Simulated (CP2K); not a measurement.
# BBr2F (dibromofluoroborane) at Pade/SZV-MOLOPT-SR-GTH (core potential)

Aim: the vertical ionisation energy of BBr2F (dibromofluoroborane) at Pade/SZV-MOLOPT-SR-GTH (core potential), from 2 runs. 

The calculation is run with CP2K 2026.2.

2 further runs of the same task are left out: 1 that didn't finish, 1 set aside as unsound or not needed.

### Step 1. Starting point

The species is BBr2F (4 atoms), meant as a singlet with charge 0. As SMILES, `FB(Br)Br`. The coordinates come from a PBE0-D4/def2-TZVP relaxation.

Bond lengths: F1–B2 1.307 Å, B2–Br3 1.901 Å, B2–Br4 1.901 Å. Angles: F1–B2–Br3 119.1°, F1–B2–Br4 119.1°, Br3–B2–Br4 121.7°.

### Step 2. The energy at Pade/SZV-MOLOPT-SR-GTH (core potential)

The input, calc.inp:

```
&GLOBAL
 PROJECT calc
 RUN_TYPE ENERGY
 PRINT_LEVEL MEDIUM
&END GLOBAL

&FORCE_EVAL
 METHOD Quickstep
 &DFT
  BASIS_SET_FILE_NAME BASIS_MOLOPT
  POTENTIAL_FILE_NAME GTH_POTENTIALS
  CHARGE 0
  MULTIPLICITY 1
  &QS
   METHOD GPW
   EPS_DEFAULT 1.0E-10
  &END QS
  &MGRID
   CUTOFF 400
   REL_CUTOFF 50
   NGRIDS 4
  &END MGRID
  &POISSON
   PERIODIC NONE
   POISSON_SOLVER MULTIPOLE
  &END POISSON
  # SCF settings
  &SCF
   SCF_GUESS ATOMIC
   EPS_SCF 1.0E-06
   MAX_SCF 80
   ADDED_MOS 10
   &DIAGONALIZATION
    ALGORITHM STANDARD
   &END DIAGONALIZATION
   &MIXING
    METHOD DIRECT_P_MIXING
    ALPHA 0.4
   &END MIXING
  &END SCF
  &XC
   &XC_FUNCTIONAL PADE
   &END XC_FUNCTIONAL
  &END XC
  &PRINT
   &MOMENTS
    PERIODIC F
    REFERENCE COM
    MAX_MOMENT 1
   &END MOMENTS
   &MO ON
    ENERGIES T
    OCCUPATION_NUMBERS T
    NDIGITS 6
    &EACH
     QS_SCF 0
    &END EACH
    ADD_LAST NUMERIC
   &END MO
   &HIRSHFELD OFF
   &END HIRSHFELD
  &END PRINT
 &END DFT
 # atoms, cell and kinds
 &SUBSYS
  &CELL
   ABC [angstrom] 9.3 9.7 8.8
   PERIODIC NONE
  &END CELL
  &COORD
   F      1.316550     0.465960     0.364370
   B      0.123960     0.043770     0.034160
   Br    -0.483040    -1.629420     0.701450
   Br    -0.957470     1.119690    -1.099980
  &END COORD
  &TOPOLOGY
   &CENTER_COORDINATES
   &END CENTER_COORDINATES
  &END TOPOLOGY
  &KIND F
   BASIS_SET SZV-MOLOPT-SR-GTH-q7
   POTENTIAL GTH-PADE-q7
  &END KIND
  &KIND B
   BASIS_SET SZV-MOLOPT-SR-GTH-q3
   POTENTIAL GTH-PADE-q3
  &END KIND
  &KIND Br
   BASIS_SET SZV-MOLOPT-SR-GTH-q7
   POTENTIAL GTH-PADE-q7
  &END KIND
 &END SUBSYS
&END FORCE_EVAL
```

Started as:

```bash
$ OMP_NUM_THREADS=1 cp2k.psmp calc.inp > calc.out
```

The log of the run:

```text
CP2K| version string:                                       CP2K version 2026.2
[...]
 GLOBAL| Method name                                                        CP2K
[...]
 GLOBAL| Run type                                                         ENERGY
[...]
 *** WARNING in qs_environment.F:2210 :: More added MOs requested than     ***
 *** available. The full set of unoccupied MOs will be used. Use           ***
 *** 'ADDED_MOS -1' to always use all available MOs and to get rid of this ***
[...]
 DFT| Spin restricted Kohn-Sham (RKS) calculation                            RKS
 DFT| Multiplicity                                                             1
[...]
 DFT| Charge                                                                   0
[...]
 FUNCTIONAL| PADE:
 QS| Method:                                                                 GPW
[...]
 QS| Density cutoff [a.u.]:                                                200.0
[...]
 QS| Relative density cutoff [a.u.]:                                        25.0
[...]
                             - Atoms:                                          4
[...]
                             - Spherical basis functions:                     16
[...]
 Number of electrons:                                                         24
[...]
     1 P_Mix/Diag. 0.40E+00    0.2     1.66048625       -53.9627865809 -5.40E+01
[...]
    12 DIIS/Diag.  0.60E-07    0.2     0.00000003       -53.9279864087 -1.04E-12
  *** SCF run converged in    12 steps ***
[...]
  Overlap energy of the core charge distribution:               0.00000378937482
  Self energy of the core charge distribution:               -124.39581702792606
  Core Hamiltonian energy:                                     32.36419549880987
  Hartree energy:                                              48.81824644290592
  Exchange-correlation energy:                                -10.71461511187669
  Total energy:                                               -53.92798640871213
[...]
                     Mulliken Population Analysis
 #  Atom  Element  Kind  Atomic population                           Net charge
       1     F        1          7.313320                             -0.313320
       2     B        2          2.620184                              0.379816
       3     Br       3          7.032789                             -0.032789
       4     Br       3          7.033708                             -0.033708
 # Total charge                             24.000000                 -0.000000
[...]
  Dipole moment [Debye]
    X= -0.3523384E+00 Y= -0.1315699E+00 Z= -0.9401816E-01  Total=      0.3876757
 ENERGY| Total FORCE_EVAL ( QS ) energy [hartree]            -53.927986408712130
[...]
```

Run time: 3.6 s. Hardware: 1 thread of Arm Neoverse V2, shared host; peak memory 0.62 GiB.

### Step 3. The doublet cation, same level

The input, mol.inp:

```
&GLOBAL
  PROJECT mol
  RUN_TYPE ENERGY
  PRINT_LEVEL MEDIUM
&END GLOBAL
&FORCE_EVAL
  METHOD QUICKSTEP
  &DFT
    BASIS_SET_FILE_NAME BASIS_MOLOPT
    POTENTIAL_FILE_NAME GTH_POTENTIALS
    CHARGE 1
    MULTIPLICITY 2
    SPIN_POLARIZED T
    ! Quickstep
    &QS
      METHOD GPW
      EPS_DEFAULT 1.0E-10
    &END QS
    ! plane-wave cutoff in Ry
    &MGRID
      CUTOFF 400
      REL_CUTOFF 50
      NGRIDS 4
    &END MGRID
    &POISSON
      PERIODIC NONE
      POISSON_SOLVER MULTIPOLE
    &END POISSON
    &SCF
      SCF_GUESS ATOMIC
      EPS_SCF 1.0E-06
      MAX_SCF 40
      &OT ON
        MINIMIZER CG
        PRECONDITIONER FULL_SINGLE_INVERSE
      &END OT
      &OUTER_SCF
        EPS_SCF 1.0E-06
        MAX_SCF 10
      &END OUTER_SCF
    &END SCF
    ! exchange and correlation
    &XC
      &XC_FUNCTIONAL PADE
      &END XC_FUNCTIONAL
    &END XC
    &PRINT
      &MOMENTS
        PERIODIC F
        REFERENCE COM
        MAX_MOMENT 1
      &END MOMENTS
      &MO_CUBES
        NLUMO 3
        NHOMO -1
        WRITE_CUBE F
      &END MO_CUBES
      &HIRSHFELD OFF
      &END HIRSHFELD
    &END PRINT
  &END DFT
  &SUBSYS
    ! vacuum box
    &CELL
      ABC [angstrom] 9.3 9.7 8.8
      PERIODIC NONE
    &END CELL
    &COORD
      F      1.316550     0.465960     0.364370
      B      0.123960     0.043770     0.034160
      Br    -0.483040    -1.629420     0.701450
      Br    -0.957470     1.119690    -1.099980
    &END COORD
    &TOPOLOGY
      &CENTER_COORDINATES
      &END CENTER_COORDINATES
    &END TOPOLOGY
    &KIND F
      BASIS_SET SZV-MOLOPT-SR-GTH-q7
      POTENTIAL GTH-PADE-q7
    &END KIND
    &KIND B
      BASIS_SET SZV-MOLOPT-SR-GTH-q3
      POTENTIAL GTH-PADE-q3
    &END KIND
    &KIND Br
      BASIS_SET SZV-MOLOPT-SR-GTH-q7
      POTENTIAL GTH-PADE-q7
    &END KIND
  &END SUBSYS
&END FORCE_EVAL
```

Started as:

```bash
$ OMP_NUM_THREADS=1 cp2k.psmp -i mol.inp > mol.out 2>&1
```

The log of the run:

```text
CP2K| version string:                                       CP2K version 2026.2
[...]
 GLOBAL| Method name                                                        CP2K
[...]
 GLOBAL| Run type                                                         ENERGY
[...]
 DFT| Spin unrestricted (spin-polarized) Kohn-Sham calculation               UKS
 DFT| Multiplicity                                                             2
[...]
 DFT| Charge                                                                   1
[...]
 FUNCTIONAL| PADE:
 QS| Method:                                                                 GPW
[...]
 QS| Density cutoff [a.u.]:                                                200.0
[...]
 QS| Relative density cutoff [a.u.]:                                        25.0
[...]
                             - Atoms:                                          4
[...]
                             - Spherical basis functions:                     16
[...]
 Number of electrons:                                                         12
[...]
     1 OT CG       0.80E-01    0.4     0.14350397       -52.6319420892 -5.26E+01
[...]
    26 OT CG       0.12E+00    0.5     0.00000050       -53.5191246712 -3.67E-11
  *** SCF run converged in    26 steps ***
[...]
  Overlap energy of the core charge distribution:               0.00000378937482
  Self energy of the core charge distribution:               -124.39581702792606
  Core Hamiltonian energy:                                     31.28073022532326
  Hartree energy:                                              49.83209360479520
  Exchange-correlation energy:                                -10.23613526276562
  Total energy:                                               -53.51912467119839
[...]
                     Mulliken Population Analysis
 #  Atom  Element  Kind  Atomic population (alpha,beta) Net charge  Spin moment
       1     F        1         3.635635     3.614113    -0.249748     0.021523
       2     B        2         1.249150     1.290764     0.460086    -0.041615
       3     Br       3         3.557746     3.046942     0.395312     0.510804
       4     Br       3         3.557469     3.048181     0.394350     0.509288
 # Total charge and spin       12.000000    11.000000     1.000000     1.000000
[...]
  Dipole moment [Debye]
    X= -0.6306519E+00 Y= -0.2313648E+00 Z= -0.1720175E+00  Total=      0.6934274
[...]
 HOMO - LUMO gap [eV] :    0.219730
 ENERGY| Total FORCE_EVAL ( QS ) energy [hartree]            -53.519124671198391
[...]
```

Wall time 52 s (1 thread of Arm Neoverse V2, shared host); peak memory 0.68 GiB.

### Step 4. What came out

Level: Pade/SZV-MOLOPT-SR-GTH (core potential).

| quantity | value |
| --- | --- |
| singlet BBr2F: total energy | -53.92799 Eh |
| singlet BBr2F: dipole moment | 0.39 D |
| singlet BBr2F: HOMO energy | -7.34 eV |
| singlet BBr2F: LUMO energy | -2.46 eV |
| singlet BBr2F: HOMO–LUMO gap | 4.88 eV |
| doublet cation: total energy | -53.51912 Eh |
| doublet cation: HOMO energy (highest over α and β) | -15.10 eV |
| doublet cation: LUMO energy (lowest over α and β) | -14.88 eV |
| doublet cation: ⟨S²⟩ | 0.751 |
| vertical ionisation energy (to the doublet cation) | 11.126 eV |

The vertical ionisation energy comes to 11.13 eV (1073 kJ/mol). The negative HOMO energy of the first species, 7.34 eV, lies 3.78 eV below that difference. In a minimal basis such a difference can be off by several eV, whatever the method.
